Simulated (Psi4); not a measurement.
# RbCl (SMILES [Cl][Rb]) at MP2/def2-SVP (density fitting, core potential, density fitting for correlation, sweep point 1)

What is the energy change on altering one bond length of RbCl at MP2/def2-SVP (density fitting, core potential, density fitting for correlation, sweep point 1)? 

The results are computed with Psi4 1.11.

**1. The system as given**

RbCl has 2 atoms, charge 0, and is taken as a singlet. SMILES: `[Cl][Rb]`. Geometry: relaxed at PBE0-D4/def2-TZVP.

Bond lengths: Cl1–Rb2 2.844 Å.

**2. The energy at MP2/def2-SVP (density fitting, core potential, density fitting for correlation, sweep point 1)**

File job.in:

```
memory 1600 MB

molecule mol {
  Cl     0.000000     0.000000    -0.064480
  Rb     0.000000     0.000000     2.779300
  symmetry c1
}

set basis def2-SVP
set puream true
set scf_type df
set num_frozen_docc 5

energy('mp2')
```

Launch:

```sh
$ psi4 -i job.in -o job.out -n 1
```

job.out:

```text
Psi4 1.11 release

   => Loading Basis Set <=

    Name: DEF2-SVP
    Role: ORBITAL
    Keyword: BASIS

    !!!  WARNING: ECP capability is in beta. Please check occupations closely.  !!!

         ---------------------------------------------------------
                                   SCF
                              RHF Reference
                        1 Threads,   1525 MiB Core
         ---------------------------------------------------------

  ==> Geometry <==

    Molecular point group: c1
    Full point group: C_inf_v

    Geometry (in Angstrom), charge = 0, multiplicity = 1:

       Center              X                  Y                   Z               Mass
    ------------   -----------------  -----------------  -----------------  -----------------
         CL           0.000000000000     0.000000000000    -2.014257219068    34.968852682000
         RB           0.000000000000     0.000000000000     0.829522780932    84.911789737900

  Running in c1 symmetry.

  Rotational constants: A = ************  B =      0.08416  C =      0.08416 [cm^-1]
  Rotational constants: A = ************  B =   2523.04439  C =   2523.04439 [MHz]
  Nuclear repulsion =   28.470596611731573

  Charge       = 0
  Multiplicity = 1
  Electrons    = 26
  Nalpha       = 13
  Nbeta        = 13

  ==> Algorithm <==

  SCF Algorithm Type is DF.
  DIIS enabled.
  MOM disabled.
  Fractional occupation disabled.
  Guess Type is SAD.
  Energy threshold   = 1.00e-08
  Density threshold  = 1.00e-08
  Integral threshold = 1.00e-12

  ==> Primary Basis <==

  Basis Set: DEF2-SVP
    Blend: DEF2-SVP
    Number of shells: 18
    Number of basis functions: 42
    Number of Cartesian functions: 45
    Spherical Harmonics?: true
    Max angular momentum: 2

  Core potential: DEF2-SVP
    Number of shells: 4
    Number of ECP primitives: 10
    Number of ECP core electrons: 28
    Max angular momentum: 3

   => Loading Basis Set <=

    Name: (DEF2-SVP AUX)
    Role: JKFIT
    Keyword: DF_BASIS_SCF

  ==> Integral Setup <==

  DFHelper Memory: AOs need 0.004 GiB; user supplied 1.118 GiB.
  SCF_SUBTYPE=INCORE selected. In-core MEM_DF algorithm will be used.
  Using in-core AOs.

  ==> MemDFJK: Density-Fitted J/K Matrices <==

    J tasked:                   Yes
    K tasked:                   Yes
    wK tasked:                   No
    Memory [MiB]:              1144
    Algorithm:                 Core
    Schwarz Cutoff:           1E-12
    Mask sparsity (%):       0.0000
    Fitting Condition:        1E-10

   => Auxiliary Basis Set <=

  Basis Set: (DEF2-SVP AUX)
    Blend: DEF2-UNIVERSAL-JKFIT
    Number of shells: 69
    Number of basis functions: 239
    Number of Cartesian functions: 294
    Spherical Harmonics?: true
    Max angular momentum: 4

  Minimum eigenvalue in the overlap matrix is 4.0062857611E-02.
  Reciprocal condition number of the overlap matrix is 1.2733305025E-02.
    Using symmetric orthogonalization.

  ==> Pre-Iterations <==

  SCF Guess: Superposition of Atomic Densities via on-the-fly atomic UHF (no occupation information).

   -------------------------
    Irrep   Nso     Nmo
   -------------------------
     A         42      42
   -------------------------
    Total      42      42
   -------------------------

  ==> Iterations <==

                           Total Energy        Delta E     RMS |[F,P]|

   @DF-RHF iter SAD:  -482.29906614235705   -4.82299e+02   0.00000e+00
   @DF-RHF iter   1:  -483.18863190176467   -8.89566e-01   6.29802e-03 DIIS/ADIIS
   @DF-RHF iter   2:  -483.23195508539959   -4.33232e-02   2.05846e-03 DIIS/ADIIS
   @DF-RHF iter   3:  -483.23534226447629   -3.38718e-03   1.73136e-04 DIIS/ADIIS
   @DF-RHF iter   4:  -483.23543256321187   -9.02987e-05   5.07497e-05 DIIS
   @DF-RHF iter   5:  -483.23544445359084   -1.18904e-05   1.22819e-05 DIIS
   @DF-RHF iter   6:  -483.23544530048162   -8.46891e-07   3.72874e-06 DIIS
   @DF-RHF iter   7:  -483.23544537000140   -6.95198e-08   6.24655e-07 DIIS
   @DF-RHF iter   8:  -483.23544537129095   -1.28955e-09   1.10180e-07 DIIS
   @DF-RHF iter   9:  -483.23544537133517   -4.42242e-11   1.69787e-08 DIIS
   @DF-RHF iter  10:  -483.23544537133705   -1.87583e-12   2.41715e-09 DIIS
  Energy and wave function converged.

  ==> Post-Iterations <==

    Orbital Energies [Eh]
    ---------------------

    Doubly Occupied:

       1A   -104.621958     2A    -10.382313     3A     -7.856133
       4A     -7.855757     5A     -7.855757     6A     -1.579349
       7A     -0.906460     8A     -0.815235     9A     -0.815235
      10A     -0.801122    11A     -0.322768    12A     -0.315082
      13A     -0.315082

    Virtual:

      14A     -0.010960    15A      0.025018    16A      0.025018
      17A      0.042698    18A      0.070387    19A      0.070387
      20A      0.081644    21A      0.108297    22A      0.108297
      23A      0.138461    24A      0.390951    25A      0.390951
      26A      0.396021    27A      0.396021    28A      0.404272
      29A      0.459633    30A      0.459633    31A      0.562861
      32A      0.761239    33A      0.954831    34A      1.194963
      35A      1.194963    36A      1.198552    37A      1.198552
      38A      1.217320    39A      1.316258    40A      1.316258
      41A      1.518796    42A     19.611915

    Final Occupation by Irrep:
              A
    DOCC [    13 ]
    NA   [    13 ]
    NB   [    13 ]

  @DF-RHF Final Energy:  -483.23544537133705

   => Energetics <=

    Nuclear Repulsion Energy =             28.4705966117315725
    One-Electron Energy =                -734.5275850147265828
    Two-Electron Energy =                 222.8215430316579102
    Total Energy =                       -483.2354453713370503

Computation Completed

Properties will be evaluated at   0.000000,   0.000000,   0.000000 [a0]

Properties computed using the SCF density matrix

 Multipole Moments:

 ------------------------------------------------------------------------------------
     Multipole            Electronic (a.u.)      Nuclear  (a.u.)        Total (a.u.)
 ------------------------------------------------------------------------------------

 L = 1.  Multiply by 2.5417464519 to convert [e a0] to [Debye]
 Dipole X            :          0.0000000            0.0000000            0.0000000
 Dipole Y            :          0.0000000            0.0000000            0.0000000
 Dipole Z            :         54.9706333          -50.6005685            4.3700648
 Magnitude           :                                                    4.3700648

 ------------------------------------------------------------------------------------

	total time  =          1 seconds =       0.02 minutes

  //>>>>>>>>>>>>>>>>>>>>>>>>>>>>>>>>>>>//
  //               DFMP2               //
  //<<<<<<<<<<<<<<<<<<<<<<<<<<<<<<<<<<<//

   => Loading Basis Set <=

    Name: (DEF2-SVP AUX)
    Role: RIFIT
    Keyword: DF_BASIS_MP2

	 --------------------------------------------------------
	                          DF-MP2
	      2nd-Order Density-Fitted Moller-Plesset Theory
	              RMP2 Wavefunction,   1 Threads

	 --------------------------------------------------------

   => Auxiliary Basis Set <=

  Basis Set: (DEF2-SVP AUX)
    Blend: DEF2-SVP-RI
    Number of shells: 44
    Number of basis functions: 134
    Number of Cartesian functions: 156
    Spherical Harmonics?: true
    Max angular momentum: 3

	 --------------------------------------------------------
	                 NBF =    42, NAUX =   134
	 --------------------------------------------------------
	   CLASS    FOCC     OCC    AOCC    AVIR     VIR    FVIR
	   PAIRS       5      13       8      29      29       0
	 --------------------------------------------------------

	-----------------------------------------------------------
	 ==================> DF-MP2 Energies <====================
	-----------------------------------------------------------
	 Reference Energy          =    -483.2354453713370503 [Eh]
	 Singles Energy            =      -0.0000000000000000 [Eh]
	 Same-Spin Energy          =      -0.0509879746356555 [Eh]
	 Opposite-Spin Energy      =      -0.1348045861772091 [Eh]
	 Correlation Energy        =      -0.1857925608128646 [Eh]
	 Total Energy              =    -483.4212379321498929 [Eh]
	-----------------------------------------------------------
	 ================> DF-SCS-MP2 Energies <==================
	-----------------------------------------------------------
	 SCS Same-Spin Scale       =       0.3333333333333333 [-]
	 SCS Opposite-Spin Scale   =       1.2000000000000000 [-]
	 SCS Same-Spin Energy      =      -0.0169959915452185 [Eh]
	 SCS Opposite-Spin Energy  =      -0.1617655034126509 [Eh]
	 SCS Correlation Energy    =      -0.1787614949578694 [Eh]
	 SCS Total Energy          =    -483.4142068662949328 [Eh]
	-----------------------------------------------------------

	total time  =          0 seconds =       0.00 minutes

    Psi4 run time: 0:00:01.34
```

It took 3.3 s on 1 thread of AMD EPYC 7R43 (Zen 3), shared host; peak memory 0.18 GiB.

**3. The distorted shape**

File job.dat:

```
memory 1.6 GB

molecule m {
  Cl     0.000000     0.000000    -0.633200
  Rb     0.000000     0.000000     2.779300
  symmetry c1
}

set {
  basis def2-SVP
  puream true
  scf_type df
  num_frozen_docc 5
}

e_tot, wfn = energy('mp2', return_wfn=True)
```

Launch:

```sh
$ psi4 job.dat job.out -n 1
```

job.out:

```text
Psi4 1.11 release

   => Loading Basis Set <=

    Name: DEF2-SVP
    Role: ORBITAL
    Keyword: BASIS

    !!!  WARNING: ECP capability is in beta. Please check occupations closely.  !!!

         ---------------------------------------------------------
                                   SCF
                              RHF Reference
                        1 Threads,   1525 MiB Core
         ---------------------------------------------------------

  ==> Geometry <==

    Molecular point group: c1
    Full point group: C_inf_v

    Geometry (in Angstrom), charge = 0, multiplicity = 1:

       Center              X                  Y                   Z               Mass
    ------------   -----------------  -----------------  -----------------  -----------------
         CL           0.000000000000     0.000000000000    -2.417083163983    34.968852682000
         RB           0.000000000000     0.000000000000     0.995416836017    84.911789737900

  Running in c1 symmetry.

  Rotational constants: A = ************  B =      0.05845  C =      0.05845 [cm^-1]
  Rotational constants: A = ************  B =   1752.15113  C =   1752.15113 [MHz]
  Nuclear repulsion =   23.725747467402197

  Charge       = 0
  Multiplicity = 1
  Electrons    = 26
  Nalpha       = 13
  Nbeta        = 13

  ==> Algorithm <==

  SCF Algorithm Type is DF.
  DIIS enabled.
  MOM disabled.
  Fractional occupation disabled.
  Guess Type is SAD.
  Energy threshold   = 1.00e-08
  Density threshold  = 1.00e-08
  Integral threshold = 1.00e-12

  ==> Primary Basis <==

  Basis Set: DEF2-SVP
    Blend: DEF2-SVP
    Number of shells: 18
    Number of basis functions: 42
    Number of Cartesian functions: 45
    Spherical Harmonics?: true
    Max angular momentum: 2

  Core potential: DEF2-SVP
    Number of shells: 4
    Number of ECP primitives: 10
    Number of ECP core electrons: 28
    Max angular momentum: 3

   => Loading Basis Set <=

    Name: (DEF2-SVP AUX)
    Role: JKFIT
    Keyword: DF_BASIS_SCF

  ==> Integral Setup <==

  DFHelper Memory: AOs need 0.004 GiB; user supplied 1.118 GiB.
  SCF_SUBTYPE=INCORE selected. In-core MEM_DF algorithm will be used.
  Using in-core AOs.

  ==> MemDFJK: Density-Fitted J/K Matrices <==

    J tasked:                   Yes
    K tasked:                   Yes
    wK tasked:                   No
    Memory [MiB]:              1144
    Algorithm:                 Core
    Schwarz Cutoff:           1E-12
    Mask sparsity (%):       0.0000
    Fitting Condition:        1E-10

   => Auxiliary Basis Set <=

  Basis Set: (DEF2-SVP AUX)
    Blend: DEF2-UNIVERSAL-JKFIT
    Number of shells: 69
    Number of basis functions: 239
    Number of Cartesian functions: 294
    Spherical Harmonics?: true
    Max angular momentum: 4

  Minimum eigenvalue in the overlap matrix is 4.0334867991E-02.
  Reciprocal condition number of the overlap matrix is 1.3178159813E-02.
    Using symmetric orthogonalization.

  ==> Pre-Iterations <==

  SCF Guess: Superposition of Atomic Densities via on-the-fly atomic UHF (no occupation information).

   -------------------------
    Irrep   Nso     Nmo
   -------------------------
     A         42      42
   -------------------------
    Total      42      42
   -------------------------

  ==> Iterations <==

                           Total Energy        Delta E     RMS |[F,P]|

   @DF-RHF iter SAD:  -482.21646958977664   -4.82216e+02   0.00000e+00
   @DF-RHF iter   1:  -483.17068395611830   -9.54214e-01   6.43278e-03 DIIS/ADIIS
   @DF-RHF iter   2:  -483.21531127865057   -4.46273e-02   2.23216e-03 DIIS/ADIIS
   @DF-RHF iter   3:  -483.21920081005641   -3.88953e-03   1.52130e-04 DIIS/ADIIS
   @DF-RHF iter   4:  -483.21927589434557   -7.50843e-05   4.78511e-05 DIIS
   @DF-RHF iter   5:  -483.21928394636114   -8.05202e-06   7.92286e-06 DIIS
   @DF-RHF iter   6:  -483.21928430780127   -3.61440e-07   2.51238e-06 DIIS
   @DF-RHF iter   7:  -483.21928434602768   -3.82264e-08   5.72474e-07 DIIS
   @DF-RHF iter   8:  -483.21928434757240   -1.54472e-09   1.41073e-07 DIIS
   @DF-RHF iter   9:  -483.21928434767534   -1.02943e-10   2.50411e-08 DIIS
   @DF-RHF iter  10:  -483.21928434767989   -4.54747e-12   3.56186e-09 DIIS
  Energy and wave function converged.

  ==> Post-Iterations <==

    Orbital Energies [Eh]
    ---------------------

    Doubly Occupied:

       1A   -104.597825     2A    -10.356367     3A     -7.830261
       4A     -7.829962     5A     -7.829962     6A     -1.609594
       7A     -0.869490     8A     -0.844342     9A     -0.844342
      10A     -0.835034    11A     -0.293543    12A     -0.285774
      13A     -0.285774

    Virtual:

      14A     -0.020734    15A      0.016902    16A      0.016902
      17A      0.035487    18A      0.063315    19A      0.063315
      20A      0.070512    21A      0.100063    22A      0.100063
      23A      0.140483    24A      0.366940    25A      0.366940
      26A      0.373245    27A      0.373245    28A      0.374852
      29A      0.438742    30A      0.438742    31A      0.473263
      32A      0.753604    33A      0.937388    34A      1.220930
      35A      1.220930    36A      1.223566    37A      1.223566
      38A      1.226669    39A      1.324109    40A      1.324109
      41A      1.392710    42A     19.576680

    Final Occupation by Irrep:
              A
    DOCC [    13 ]
    NA   [    13 ]
    NB   [    13 ]

  @DF-RHF Final Energy:  -483.21928434767989

   => Energetics <=

    Nuclear Repulsion Energy =             23.7257474674021971
    One-Electron Energy =                -725.2655222781437487
    Two-Electron Energy =                 218.3204904630615601
    Total Energy =                       -483.2192843476799453

Computation Completed

Properties will be evaluated at   0.000000,   0.000000,   0.000000 [a0]

Properties computed using the SCF density matrix

 Multipole Moments:

 ------------------------------------------------------------------------------------
     Multipole            Electronic (a.u.)      Nuclear  (a.u.)        Total (a.u.)
 ------------------------------------------------------------------------------------

 L = 1.  Multiply by 2.5417464519 to convert [e a0] to [Debye]
 Dipole X            :          0.0000000            0.0000000            0.0000000
 Dipole Y            :         -0.0000000            0.0000000           -0.0000000
 Dipole Z            :         66.1522187          -60.7200416            5.4321771
 Magnitude           :                                                    5.4321771

 ------------------------------------------------------------------------------------

	total time  =          1 seconds =       0.02 minutes

  //>>>>>>>>>>>>>>>>>>>>>>>>>>>>>>>>>>>//
  //               DFMP2               //
  //<<<<<<<<<<<<<<<<<<<<<<<<<<<<<<<<<<<//

   => Loading Basis Set <=

    Name: (DEF2-SVP AUX)
    Role: RIFIT
    Keyword: DF_BASIS_MP2

	 --------------------------------------------------------
	                          DF-MP2
	      2nd-Order Density-Fitted Moller-Plesset Theory
	              RMP2 Wavefunction,   1 Threads

	 --------------------------------------------------------

   => Auxiliary Basis Set <=

  Basis Set: (DEF2-SVP AUX)
    Blend: DEF2-SVP-RI
    Number of shells: 44
    Number of basis functions: 134
    Number of Cartesian functions: 156
    Spherical Harmonics?: true
    Max angular momentum: 3

	 --------------------------------------------------------
	                 NBF =    42, NAUX =   134
	 --------------------------------------------------------
	   CLASS    FOCC     OCC    AOCC    AVIR     VIR    FVIR
	   PAIRS       5      13       8      29      29       0
	 --------------------------------------------------------

	-----------------------------------------------------------
	 ==================> DF-MP2 Energies <====================
	-----------------------------------------------------------
	 Reference Energy          =    -483.2192843476798885 [Eh]
	 Singles Energy            =      -0.0000000000000000 [Eh]
	 Same-Spin Energy          =      -0.0496160006380990 [Eh]
	 Opposite-Spin Energy      =      -0.1328442547694096 [Eh]
	 Correlation Energy        =      -0.1824602554075085 [Eh]
	 Total Energy              =    -483.4017446030874225 [Eh]
	-----------------------------------------------------------
	 ================> DF-SCS-MP2 Energies <==================
	-----------------------------------------------------------
	 SCS Same-Spin Scale       =       0.3333333333333333 [-]
	 SCS Opposite-Spin Scale   =       1.2000000000000000 [-]
	 SCS Same-Spin Energy      =      -0.0165386668793663 [Eh]
	 SCS Opposite-Spin Energy  =      -0.1594131057232915 [Eh]
	 SCS Correlation Energy    =      -0.1759517726026578 [Eh]
	 SCS Total Energy          =    -483.3952361202825614 [Eh]
	-----------------------------------------------------------

	total time  =          0 seconds =       0.00 minutes

    Psi4 run time: 0:00:01.12
```

It took 2.4 s on 1 thread of AMD EPYC 7R43 (Zen 3), shared host; peak memory 0.18 GiB.

**4. Summary of results**

Level: MP2/def2-SVP (density fitting, core potential, density fitting for correlation, sweep point 1), 5 core orbitals frozen.

```
                                                           quantity          value
                                          first shape: total energy  -483.42124 Eh
                   first shape: HOMO energy (Hartree–Fock orbitals)       -8.57 eV
                   first shape: LUMO energy (Hartree–Fock orbitals)       -0.30 eV
                 first shape: HOMO–LUMO gap (Hartree–Fock orbitals)        8.28 eV
           first shape: correlation energy (5 core orbitals frozen)     -185.8 mEh
                                      distorted shape: total energy  -483.40174 Eh
               distorted shape: HOMO energy (Hartree–Fock orbitals)       -7.78 eV
               distorted shape: LUMO energy (Hartree–Fock orbitals)       -0.56 eV
             distorted shape: HOMO–LUMO gap (Hartree–Fock orbitals)        7.21 eV
       distorted shape: correlation energy (5 core orbitals frozen)     -182.5 mEh
energy change with the Cl1–Rb2 bond stretched from 2.844 to 3.413 Å       0.530 eV
```

In words: With the Cl1–Rb2 bond stretched from 2.844 to 3.413 Å the energy rises by 0.53 eV (51.2 kJ/mol). The first shape isn't relaxed at this level, so the change isn't measured from a minimum.
